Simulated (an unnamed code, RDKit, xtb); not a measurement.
# C5H6F2O2: ranking a sample of isomers, part 2 of 2

A sample of isomers of C5H6F2O2 is drawn. Aim: find which of them has the lowest free energy at 298.15 K, then its properties. The sample is small against all isomers, and the most stable one of this formula need not be in it.

xtb, the unnamed code and PySCF; isolated molecules.

**9. The final energy**

Single points at CCSD(T)/def2-SVP + MP2/def2-TZVPP - MP2/def2-SVP on the refined geometries decide the order.

c589a, CCSD(T)/def2-SVP:

input.yaml

```yaml
crystal:
  periodic: [false, false, false]
  atoms:
    - {symbol: C, position_ang: [0.907228, -1.250566, 0.096333]}
    - {symbol: C, position_ang: [-0.125145, -0.293630, -0.432362]}
    - {symbol: C, position_ang: [-0.492949, 0.831860, 0.538406]}
    - {symbol: C, position_ang: [0.631111, 1.827881, 0.836456]}
    - {symbol: C, position_ang: [1.047173, 2.659241, -0.345396]}
    - {symbol: F, position_ang: [1.142975, -2.241329, -0.790363]}
    - {symbol: F, position_ang: [2.002982, 3.546823, 0.003951]}
    - {symbol: O, position_ang: [1.487564, -1.220897, 1.132711]}
    - {symbol: O, position_ang: [0.649459, 2.613526, -1.464092]}
    - {symbol: H, position_ang: [0.242153, 0.105464, -1.392730]}
    - {symbol: H, position_ang: [-1.013454, -0.893977, -0.693138]}
    - {symbol: H, position_ang: [-0.822096, 0.392434, 1.492818]}
    - {symbol: H, position_ang: [-1.355302, 1.374698, 0.121263]}
    - {symbol: H, position_ang: [0.332568, 2.531118, 1.632593]}
    - {symbol: H, position_ang: [1.528616, 1.318991, 1.226345]}
basis:
  gaussian:
    orbitals: def2-SVP
correlation:
  method: ccsd_t
  frozen_orbitals: {H: 0, C: 1, O: 1, F: 1}
```

Run with:

```bash
$ dft run input.yaml --threads 4 --pin off --max-ram 7830MiB --events-out events.jsonl --progress --plain --runs-dir runs
```

Output (excerpt; [...] marks lines left out):

```text
Warning: RAYON_NUM_THREADS=4 ignored (pool sized by the plan → 4); use --threads N
Functional definition: HF
  name "HF"
[...]
1556 factors; integrals over basis functions are off by at most 1.2e-3 eV
[...]
mean field -14722.72902740 eV, -541.0503123328 hartree, gradient 2.4e-6 eV, S^2 0.000000; 0 other end points of the search recorded, 0 dependent functions left out
9 core orbitals not correlated: weight in the atoms' cores, before any rotation towards them, 1.000 or more for the frozen orbitals, at most 0.000 for the correlated occupied ones
reference -14722.72902740 eV, -541.0503123328 hartree; 26, 26 occupied and 121, 121 virtual orbitals, 1556 factors
second order -38.02220978 eV of doubles, -0.00000000 eV of singles
cycle   1  -38.06116016 eV  change   -3.9e-2 eV  update   1.5e-1
[...]
cycle   9  -39.28084316 eV  change   -2.2e-5 eV  update   2.7e-5
perturbative correction -1.18197700 eV, -0.0434368534 hartree
Total energy: -14763.19184756 eV, -542.5372935471 hartree
```

Run time: 73 s. Hardware: 4 threads of Arm Neoverse V1, shared host; peak memory 1.8 GiB.

**10. c589a at MP2/def2-TZVPP**

input.yaml

```yaml
crystal:
  periodic: [false, false, false]
  atoms:
    - symbol: C
      position_ang: [0.907228, -1.250566, 0.096333]
    - symbol: C
      position_ang: [-0.125145, -0.293630, -0.432362]
    - symbol: C
      position_ang: [-0.492949, 0.831860, 0.538406]
    - symbol: C
      position_ang: [0.631111, 1.827881, 0.836456]
    - symbol: C
      position_ang: [1.047173, 2.659241, -0.345396]
    - symbol: F
      position_ang: [1.142975, -2.241329, -0.790363]
    - symbol: F
      position_ang: [2.002982, 3.546823, 0.003951]
    - symbol: O
      position_ang: [1.487564, -1.220897, 1.132711]
    - symbol: O
      position_ang: [0.649459, 2.613526, -1.464092]
    - symbol: H
      position_ang: [0.242153, 0.105464, -1.392730]
    - symbol: H
      position_ang: [-1.013454, -0.893977, -0.693138]
    - symbol: H
      position_ang: [-0.822096, 0.392434, 1.492818]
    - symbol: H
      position_ang: [-1.355302, 1.374698, 0.121263]
    - symbol: H
      position_ang: [0.332568, 2.531118, 1.632593]
    - symbol: H
      position_ang: [1.528616, 1.318991, 1.226345]
basis:
  gaussian: {orbitals: def2-TZVPP}
correlation: {method: mp2, frozen_orbitals: {H: 0, C: 1, O: 1, F: 1}}
```

Run with:

```bash
$ dft run input.yaml --threads 4 --pin off --max-ram 7830MiB --events-out events.jsonl --progress --plain --runs-dir runs
```

Output:

```text
Warning: RAYON_NUM_THREADS=4 ignored (pool sized by the plan → 4); use --threads N
[... 2 set-up lines as earlier in the session ...]
  exchange = exact_x
  correlation = 0
2268 factors; integrals over basis functions are off by at most 9.4e-4 eV
mean field evaluation 1: about -14732.5658 eV, gradient 6.0e1 eV
mean field evaluation 2: about -14732.9755 eV, gradient 6.1e1 eV
mean field evaluation 4: about -14740.1897 eV, gradient 6.4e0 eV
mean field evaluation 8: about -14740.3460 eV, gradient 7.4e-1 eV
mean field evaluation 16: about -14740.3502 eV, gradient 1.5e-6 eV
mean field -14740.35015981 eV, -541.6978770048 hartree, gradient 1.5e-6 eV, S^2 0.000000; 0 other end points of the search recorded, 0 dependent functions left out
9 core orbitals not correlated: weight in the atoms' cores, before any rotation towards them, 1.000 or more for the frozen orbitals, at most 0.000 for the correlated occupied ones
reference -14740.35015981 eV, -541.6978770048 hartree; 26, 26 occupied and 328, 328 virtual orbitals, 2268 factors
second order -48.02717157 eV of doubles, -0.00000000 eV of singles
Total energy: -14788.37733137 eV, -543.4628430058 hartree
```

Wall time 12 s (4 threads of Arm Neoverse V1, shared host); peak memory 1.4 GiB.

**11. c361a at CCSD(T)/def2-SVP**

input.yaml

```yaml
crystal:
  periodic: [false, false, false]
  atoms:
    - {symbol: C, position_ang: [0.396645, -0.765016, 1.131242]}
    - {symbol: C, position_ang: [-1.671430, 0.530479, 1.348967]}
    - {symbol: C, position_ang: [-1.761794, 0.680568, -0.164612]}
    - {symbol: C, position_ang: [-0.357512, 0.797154, -0.737108]}
    - {symbol: C, position_ang: [0.419359, -0.458015, -0.376870]}
    - {symbol: F, position_ang: [0.275360, 1.889184, -0.157800]}
    - {symbol: F, position_ang: [1.709666, -0.378634, -0.815601]}
    - {symbol: O, position_ang: [1.300873, -1.305852, 1.693868]}
    - {symbol: O, position_ang: [-0.774255, -0.512007, 1.764083]}
    - {symbol: H, position_ang: [-1.324694, 1.474794, 1.797879]}
    - {symbol: H, position_ang: [-2.645472, 0.275882, 1.788397]}
    - {symbol: H, position_ang: [-2.274750, -0.184100, -0.617246]}
    - {symbol: H, position_ang: [-2.348698, 1.579134, -0.411481]}
    - {symbol: H, position_ang: [-0.350684, 0.949508, -1.829297]}
    - {symbol: H, position_ang: [-0.070816, -1.319315, -0.870989]}
basis:
  gaussian:
    orbitals: def2-SVP
correlation:
  method: ccsd_t
  frozen_orbitals: {H: 0, C: 1, O: 1, F: 1}
```

Run with:

```bash
$ dft run input.yaml --threads 4 --pin off --max-ram 7830MiB --events-out events.jsonl --progress --plain --runs-dir runs
```

Output (excerpt; [...] marks lines left out):

```text
Warning: RAYON_NUM_THREADS=4 ignored (pool sized by the plan → 4); use --threads N
[... 2 set-up lines as earlier in the session ...]
[...]
1558 factors; integrals over basis functions are off by at most 1.2e-3 eV
[...]
mean field -14721.55930739 eV, -541.0073259153 hartree, gradient 1.5e-6 eV, S^2 0.000000; 0 other end points of the search recorded, 0 dependent functions left out
9 core orbitals not correlated: weight in the atoms' cores, before any rotation towards them, 1.000 or more for the frozen orbitals, at most 0.000 for the correlated occupied ones
reference -14721.55930739 eV, -541.0073259153 hartree; 26, 26 occupied and 121, 121 virtual orbitals, 1558 factors
second order -37.86153615 eV of doubles, -0.00000000 eV of singles
cycle   1  -38.07614694 eV  change   -2.1e-1 eV  update   1.5e-1
[...]
cycle  10  -39.24681828 eV  change   -3.8e-5 eV  update   2.9e-5
perturbative correction -1.14507364 eV, -0.0420806803 hartree
Total energy: -14761.95119932 eV, -542.4917005650 hartree
```

It took 74 s on 4 threads of Arm Neoverse V1, shared host; peak memory 1.8 GiB.

**12. The ranking**

Energies in kcal/mol from c589a; G adds the thermal terms to the CCSD(T)/def2-SVP + MP2/def2-TZVPP - MP2/def2-SVP energy. The columns left of the relaxed level are at the tight-binding geometries.

| label | SMILES | spin | GFN2-xTB | HF/STO-3G | r2SCAN-D4/def2-SVP | B3LYP/def2-SVP | HF/def2-SVP | MP2/def2-SVP | CCSD(T)/def2-SVP + MP2/def2-TZVPP - MP2/def2-SVP | G | share at equilibrium | T1 |
| --- | --- | --- | --- | --- | --- | --- | --- | --- | --- | --- | --- | --- |
| c589a | O=C(F)CCCC(=O)F | singlet | 0.0 | 0.0 | 0.0 | 0.0 | 0.0 | 0.0 | 0.0 | 0.0 | 100.0 % | 0.014 |
| c361a | O=C1OCC[C@@H](F)[C@H]1F | singlet | 4.0 | -5.7 | 26.1 | 26.6 | 27.0 | 30.7 | 25.1 | 27.5 | < 0.1 % | 0.013 |
| c171a | F[C@@H]1O[C@H]2C[C@@H]1[C@H](F)O2 | singlet | -8.6 | -33.5 | 27.7 | 32.5 | 31.8 | 32.4 | 25.3 | 30.0 | < 0.1 % | 0.012 |

Lowest found: c589a, `O=C(F)CCCC(=O)F`, a singlet. Bond lengths: C1–C2 1.504 Å, C2–C3 1.531 Å, C3–C4 1.531 Å, C4–C5 1.504 Å, C1–F6 1.350 Å, C5–F7 1.350 Å, C1–O8 1.188 Å, C5–O9 1.188 Å, C2–H10 1.103 Å, C2–H11 1.103 Å, C3–H12 1.101 Å, C3–H13 1.101 Å, C4–H14 1.103 Å, C4–H15 1.103 Å. Some angles: C1–C2–C3 114.2°, C2–C1–F6 110.8°, C2–C1–O8 128.8°, F6–C1–O8 120.4°, C2–C3–C4 115.2°, C3–C4–C5 114.2°, C4–C5–F7 110.9°, C4–C5–O9 128.8°, F7–C5–O9 120.4°, C1–C2–H10 107.9°.

```xyz
15

C     0.9072   -1.2506    0.0963
C    -0.1251   -0.2936   -0.4324
C    -0.4929    0.8319    0.5384
C     0.6311    1.8279    0.8365
C     1.0472    2.6592   -0.3454
F     1.1430   -2.2413   -0.7904
F     2.0030    3.5468    0.0040
O     1.4876   -1.2209    1.1327
O     0.6495    2.6135   -1.4641
H     0.2422    0.1055   -1.3927
H    -1.0135   -0.8940   -0.6931
H    -0.8221    0.3924    1.4928
H    -1.3553    1.3747    0.1213
H     0.3326    2.5311    1.6326
H     1.5286    1.3190    1.2263
```

**13. Results**

What follows sums up all 2 parts.

```
                                 quantity                                                                     value
                   lowest structure found                                                  O=C(F)CCCC(=O)F, singlet
                            next finalist               O=C1OCC[C@@H](F)[C@H]1F, singlet, 27.5 kcal/mol higher in G
share at equilibrium, among the finalists                                                                   100.0 %
                                   funnel  40 starts, 38 minima at GFN2-xTB, 18 screening runs, 3 relaxed, 3 ranked
```

In words: The search ends on `O=C(F)CCCC(=O)F`. The margin of 27.5 kcal/mol over the next finalist is beyond the usual error of the last level; it says nothing of structures that weren't ranked. r2SCAN-D4/def2-SVP, B3LYP/def2-SVP, HF/def2-SVP and MP2/def2-SVP already put its bonding pattern lowest among the structures in one piece; GFN2-xTB and HF/STO-3G favour the singlet F[C@@H]1O[C@H]2C[C@@H]1[C@H](F)O2. 8 minima inside the window were never screened. The search is not exhaustive (a finite list of starts, one conformer a finalist), so a lower isomer can't be ruled out. Only 14 drawn patterns were tried, so whole families of isomers are missing, and the result ranks this sample alone. The lowest isomer need not be the one that is made and kept in a bottle, which depends on barriers.
